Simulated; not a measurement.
# Co started on a Hf site in orthorhombic Pca2_1 HfO2, 96 atoms, charge +1

How does the host give way around this defect, and what happens to the levels at the gap? The levels of theory are PBEsol and HSE06.

All numbers are computed with an electronic-structure code (PAW, plane waves).

1 further run of the same task is left out (for a known fault of the program).

### 1 The system as built

96 atoms (31 Hf, 1 Co, 64 O); a = 10.457 Å, b = 10.035 Å, c = 10.083 Å, α = 90.00°, β = 90.00°, γ = 90.00°. All atoms were shaken off their sites by about 0.02 Å along each axis. Defect site 1: (0.516, 0.634, 0.624).

The runs, in order: (2) PBEsol relaxation at the single k point (¼, ¼, ¼), on 1 × NVIDIA GB200 with 8 threads of Arm Neoverse-V2; (3) HSE06 single point at the single k point (¼, ¼, ¼), on 1 × NVIDIA GB200 with 8 threads of Arm Neoverse-V2.

### 2 Relaxing the atoms with PBEsol

The input, in.yaml:

```yaml
crystal:
  lattice:
    - [10.456577, 0.000000, 0.000000]
    - [0.000000, 10.034553, 0.000000]
    - [0.000000, 0.000000, 10.083143]
  atoms:
    - { symbol: Hf, position: [0.014228, 0.133986, 0.125278] }
    - { symbol: Hf, position: [0.018744, 0.133869, 0.622453] }
    - { symbol: Hf, position: [0.017172, 0.634933, 0.126898] }
    - { symbol: Hf, position: [0.017323, 0.631454, 0.619680] }
    - { symbol: Hf, position: [0.517134, 0.129326, 0.126093] }
    - { symbol: Hf, position: [0.516983, 0.136394, 0.621653] }
    - { symbol: Hf, position: [0.516681, 0.635780, 0.128662] }
    - { symbol: Hf, position: [0.482617, 0.362421, 0.374193] }
    - { symbol: Hf, position: [0.482482, 0.364503, 0.874320] }
    - { symbol: Hf, position: [0.482021, 0.867185, 0.370328] }
    - { symbol: Hf, position: [0.483191, 0.866158, 0.874071] }
    - { symbol: Hf, position: [0.986054, 0.364450, 0.371907] }
    - { symbol: Hf, position: [0.981025, 0.367938, 0.872665] }
    - { symbol: Hf, position: [0.982146, 0.867721, 0.375761] }
    - { symbol: Hf, position: [0.981791, 0.865462, 0.870346] }
    - { symbol: Hf, position: [0.265252, 0.368057, 0.125560] }
    - { symbol: Hf, position: [0.263907, 0.361296, 0.620458] }
    - { symbol: Hf, position: [0.265949, 0.864904, 0.123843] }
    - { symbol: Hf, position: [0.266313, 0.868838, 0.624849] }
    - { symbol: Hf, position: [0.766037, 0.368473, 0.122653] }
    - { symbol: Hf, position: [0.765747, 0.369263, 0.624932] }
    - { symbol: Hf, position: [0.769339, 0.863715, 0.125383] }
    - { symbol: Hf, position: [0.767903, 0.864463, 0.624897] }
    - { symbol: Hf, position: [0.228463, 0.130915, 0.374592] }
    - { symbol: Hf, position: [0.234096, 0.136792, 0.875064] }
    - { symbol: Hf, position: [0.232399, 0.634372, 0.376355] }
    - { symbol: Hf, position: [0.232882, 0.635489, 0.872536] }
    - { symbol: Hf, position: [0.733437, 0.133311, 0.371137] }
    - { symbol: Hf, position: [0.734608, 0.134050, 0.873894] }
    - { symbol: Hf, position: [0.735965, 0.635371, 0.372688] }
    - { symbol: Hf, position: [0.732941, 0.633378, 0.875319] }
    - { symbol: Co, position: [0.516542, 0.632471, 0.625026] }
    - { symbol: O, position: [0.184086, 0.033024, 0.057136] }
    - { symbol: O, position: [0.183436, 0.038052, 0.559752] }
    - { symbol: O, position: [0.186586, 0.533343, 0.055112] }
    - { symbol: O, position: [0.185921, 0.534229, 0.551651] }
    - { symbol: O, position: [0.683313, 0.033007, 0.057777] }
    - { symbol: O, position: [0.683322, 0.038230, 0.553733] }
    - { symbol: O, position: [0.682552, 0.538050, 0.054117] }
    - { symbol: O, position: [0.683949, 0.535985, 0.555200] }
    - { symbol: O, position: [0.314612, 0.462665, 0.305988] }
    - { symbol: O, position: [0.318412, 0.465075, 0.805142] }
    - { symbol: O, position: [0.312289, 0.965377, 0.303135] }
    - { symbol: O, position: [0.315899, 0.963815, 0.805237] }
    - { symbol: O, position: [0.814571, 0.462480, 0.308978] }
    - { symbol: O, position: [0.817292, 0.463550, 0.805334] }
    - { symbol: O, position: [0.815535, 0.964786, 0.307033] }
    - { symbol: O, position: [0.816896, 0.962958, 0.803177] }
    - { symbol: O, position: [0.434292, 0.464806, 0.055800] }
    - { symbol: O, position: [0.433510, 0.466521, 0.555138] }
    - { symbol: O, position: [0.434930, 0.960952, 0.056964] }
    - { symbol: O, position: [0.434359, 0.968346, 0.554293] }
    - { symbol: O, position: [0.934912, 0.461639, 0.055780] }
    - { symbol: O, position: [0.934604, 0.463568, 0.550578] }
    - { symbol: O, position: [0.934496, 0.962655, 0.056893] }
    - { symbol: O, position: [0.934191, 0.962745, 0.552014] }
    - { symbol: O, position: [0.064033, 0.036229, 0.304783] }
    - { symbol: O, position: [0.065788, 0.035958, 0.803396] }
    - { symbol: O, position: [0.067483, 0.535524, 0.304483] }
    - { symbol: O, position: [0.065375, 0.540808, 0.805755] }
    - { symbol: O, position: [0.567323, 0.035264, 0.307714] }
    - { symbol: O, position: [0.567268, 0.032856, 0.803293] }
    - { symbol: O, position: [0.561016, 0.532754, 0.306163] }
    - { symbol: O, position: [0.567881, 0.532540, 0.798924] }
    - { symbol: O, position: [0.381537, 0.230446, 0.248606] }
    - { symbol: O, position: [0.380657, 0.231030, 0.751277] }
    - { symbol: O, position: [0.383524, 0.729476, 0.252729] }
    - { symbol: O, position: [0.385207, 0.729699, 0.747582] }
    - { symbol: O, position: [0.880237, 0.231405, 0.249651] }
    - { symbol: O, position: [0.883515, 0.231756, 0.752336] }
    - { symbol: O, position: [0.882599, 0.733007, 0.252965] }
    - { symbol: O, position: [0.885969, 0.731934, 0.747565] }
    - { symbol: O, position: [0.133984, 0.271513, 0.252552] }
    - { symbol: O, position: [0.131961, 0.269881, 0.749638] }
    - { symbol: O, position: [0.132304, 0.766644, 0.247714] }
    - { symbol: O, position: [0.132851, 0.771272, 0.749389] }
    - { symbol: O, position: [0.633403, 0.270160, 0.244682] }
    - { symbol: O, position: [0.632056, 0.272753, 0.751001] }
    - { symbol: O, position: [0.632437, 0.770368, 0.248033] }
    - { symbol: O, position: [0.633745, 0.772281, 0.751367] }
    - { symbol: O, position: [0.116103, 0.269939, 0.499987] }
    - { symbol: O, position: [0.116974, 0.269119, 0.000986] }
    - { symbol: O, position: [0.116672, 0.770154, 0.500566] }
    - { symbol: O, position: [0.118102, 0.768504, 0.002604] }
    - { symbol: O, position: [0.614510, 0.265376, 0.499839] }
    - { symbol: O, position: [0.618517, 0.268342, 0.001397] }
    - { symbol: O, position: [0.616733, 0.770966, 0.498635] }
    - { symbol: O, position: [0.616824, 0.771779, 0.999942] }
    - { symbol: O, position: [0.369922, 0.233506, 0.500470] }
    - { symbol: O, position: [0.365443, 0.234188, 0.001498] }
    - { symbol: O, position: [0.368462, 0.730466, 0.500842] }
    - { symbol: O, position: [0.364692, 0.728263, 0.000017] }
    - { symbol: O, position: [0.867712, 0.230898, 0.497575] }
    - { symbol: O, position: [0.867175, 0.229278, 0.998659] }
    - { symbol: O, position: [0.865677, 0.729309, 0.499296] }
    - { symbol: O, position: [0.866652, 0.732998, 0.002459] }
  symmetry: { detect: false }
kpoints:
  mp_grid: { grid: [1, 1, 1], shift: [0.25, 0.25, 0.25] }
hamiltonian:
  xc: pbesol
total_charge: 1
scf:
  occupations: { method: fermi_dirac, width: 0.01 }
relax:
  f_tol: 0.03
  max_steps: 80
  escape_saddle: false
  adjacent_minimum: "off"
output:
  forces: true
  eigenvalues: true
  populations: true
  charged_corrections: { epsilon: 28 }
```

The run is started by

```bash
$ dft run in.yaml --threads 8 --pin off --max-ram 118750MiB --runs-dir r --events-out ev --progress --plain --backend cuda --devices 0, --max-vram 170GiB
```

From the report of the run (the log itself wasn't saved):

| item | value |
| --- | --- |
| plane waves | 20751 |
| k points | 1 |
| bands | 724 |
| electrons | 1206 |
| SCF iterations of the last step | 10 |
| free energy (eV) | -524707.2710 |
| E at zero smearing (eV) | -524707.2601 |
| Fermi energy (eV) | 14.817 |
| largest force (eV/Å) | 0.019 on atom 32 |
| monopole term (eV) | 0.072 |

Wall time 15 s (1 × NVIDIA GB200 with 8 threads of Arm Neoverse-V2, shared host); peak host memory 2.1 GiB.

Step by step:

| accepted step | energy change (eV) | largest force component (eV/Å) | SCF cycles |
| --- | --- | --- | --- |
| 1 | 0.000 | 1.207 | 15 |
| 2 | -1.168 | 0.849 | 11 |
| 3 | -1.542 | 0.467 | 10 |
| 4 | -1.647 | 0.294 | 9 |
| 5 | -1.729 | 0.427 | 15 |
| 6 | -1.807 | 0.411 | 15 |
| 7 | -1.846 | 0.725 | 17 |
| 8 | -1.953 | 0.421 | 14 |
| 9 | -1.991 | 0.218 | 11 |
| 10 | -1.999 | 0.117 | 12 |
| 11 | -2.005 | 0.063 | 26 |
| 12 | -2.007 | 0.016 | 22 |
| 13 | -2.007 | 0.015 | 10 |

Largest shifts, less the median shift:

| atom | shift (Å) | dx | dy | dz |
| --- | --- | --- | --- | --- |
| O50 | 0.407 | 0.121 | 0.379 | 0.087 |
| O91 | 0.390 | -0.250 | 0.230 | -0.192 |
| Co32 | 0.316 | 0.253 | -0.070 | 0.175 |
| O87 | 0.298 | -0.206 | -0.193 | 0.095 |
| O68 | 0.204 | 0.113 | -0.060 | -0.159 |
| O89 | 0.178 | -0.029 | 0.173 | 0.028 |
| O80 | 0.142 | 0.016 | -0.130 | -0.055 |
| Hf17 | 0.140 | -0.029 | 0.097 | 0.096 |

Distances from the placed atom Co32:

| atom | before (Å) | after (Å) | own shift (Å) |
| --- | --- | --- | --- |
| O50 | 2.006 | 1.763 | 0.402 |
| O64 | 2.090 | 1.860 | 0.046 |
| O40 | 2.121 | 1.882 | 0.135 |
| O87 | 2.157 | 1.946 | 0.304 |
| O80 | 2.257 | 1.967 | 0.147 |
| O68 | 2.089 | 2.019 | 0.202 |
| O91 | 2.221 | 2.912 | 0.385 |
| Hf31 | 3.390 | 3.132 | 0.063 |

Some levels are filled in part, so no gap can be read from this run.

(Part 1 of 2 ends here.)
